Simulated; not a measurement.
Runs of the program on NiMoIrPdW. Symmetry: P3m1, No. 156, trigonal system. Conventional cell: a = 4.147 Å, b = 4.147 Å, c = 5.416 Å, α = 90.00°, β = 90.00°, γ = 120.00°. Ni (site symmetry 3m) has 3 W at 2.40 Å and 3 Ir at 2.71 Å as nearest neighbours. Mo (site symmetry 3m) is surrounded by 1 W at 2.49 Å and 3 Ir at 2.64 Å and 3 Pd at 2.85 Å. Pd (site symmetry 3m) is surrounded by 2 Ir at 2.65 to 2.76 Å and 3 W at 2.76 Å and 3 Ni at 2.82 Å and 3 Mo at 2.85 Å. Around Ir (site symmetry 3m) lie 3 Mo at 2.64 Å and 2 Pd at 2.65 to 2.76 Å and 3 Ni at 2.71 Å and 3 W at 2.77 Å. Around W (site symmetry 3m) lie 3 Ni at 2.40 Å and 1 Mo at 2.49 Å. The cell was built by a generator and needn't be a form met in nature.

| task | level | potentials or basis | U | cell | k mesh | cutoff (eV) | hubbard projectors | double counting | points for each segment of the path | gap on the mesh (eV) | pressure (GPa) | moment (μB) | relaxed volume (Å³/atom) | largest force (eV/Å) |
| --- | --- | --- | --- | --- | --- | --- | --- | --- | --- | --- | --- | --- | --- | --- |
| relaxation of cell and atoms | r2SCAN | built-in PAW | - | relaxed | 5 × 5 × 4 | 500 | - | - | - | none | 0.0 | 0.00 | 15.81 | - |
| single point | PBE | SPMS NC | - | as given | 7 × 7 × 5 | 925 | - | - | - | none | (c) | 0.00 | - | (b) |
| electron localisation function | PBE | built-in PAW | - | as given | 7 × 7 × 5 | 420 | - | - | - | none | 0.0 | 0.00 | - | 0.16 |
| projected density of states | PBE+U | built-in PAW | Ir d U = 6 eV, Mo d U = 6 eV, Ni d U = 6 eV, Pd d U = 6 eV, W d U = 6 eV | as given | 7 × 7 × 5 | 420 | ortho-atomic (the default) | fll (the default) | - | none | 31.3 | 2.05 | - | 3.66 |
| band structure | r2SCAN | built-in PAW | - | as given | 7 × 7 × 5 | 500 | - | - | 14 | none | -5.0 | 0.00 | - | (a) |
| relaxation of cell and atoms | PBE+D3(BJ) | built-in PAW | - | relaxed | 5 × 5 × 4 | 420 | - | - | - | none | 0.0 | 0.00 | 15.70 | - |
| projected density of states | PBE | built-in PAW | - | as given | 7 × 7 × 5 | 420 | - | - | - | none | 0.0 | 0.00 | - | 0.16 |
| projected density of states | PBE+U | built-in PAW | Ir d U = 2 eV, Mo d U = 2 eV, Ni d U = 2 eV, Pd d U = 2 eV, W d U = 2 eV | as given | 7 × 7 × 5 | 420 | ortho-atomic (the default) | fll (the default) | - | none | 0.3 | 0.00 | - | 0.14 |

Alike in all rows: spin collinear, ferromagnetic start; smearing fermi-dirac 0.05 eV.

**Question.** Estimate the missing entries.

**Answer.** (a) 0.12; (b) 0.15; (c) 0.1.

Caveats: the starting moments weren't kept (some runs); the magnetic or orbital state may not be the lowest (some runs); the plane-wave basis is chosen anew once the cell has moved, so the energies of steps on either side of that aren't comparable (some runs); the PAW data sets come from PBE, with cores solved anew for the run's functional, which leaves a small shift of forces and pressure (some runs); the U is typed as a test and isn't derived for this compound (some runs); the pressure on the cell as given is tens of GPa (some runs); forces of over 1 eV/Å show positions far from the minimum, so gaps and moduli don't describe the material at rest (some runs).

A k mesh can miss the band edges, and the runs leave out spin-orbit coupling on Ir, Mo, Pd, W.

A gap of «none» marks a metal or a gap under the smearing width.

Time and hardware: 8 timed runs behind this (inputs of 5 atoms) needed 3.1 to 88 s of wall time each (median 17 s), on 8 threads of various AMD EPYC and Intel Xeon processors. Among them: PBE single point, 5.8 s; PBE+D3(BJ) cell relaxation, 19 s; r2SCAN band structure, 30 s; r2SCAN cell relaxation, 61 s. Launch command: `dft run input.yaml --threads 8 --pin off --max-ram 20480MiB --backend cpu --events-out ev --progress --plain --runs-dir out`. This isn't a like-for-like benchmark. The hosts were shared with other jobs. The program was a development build.
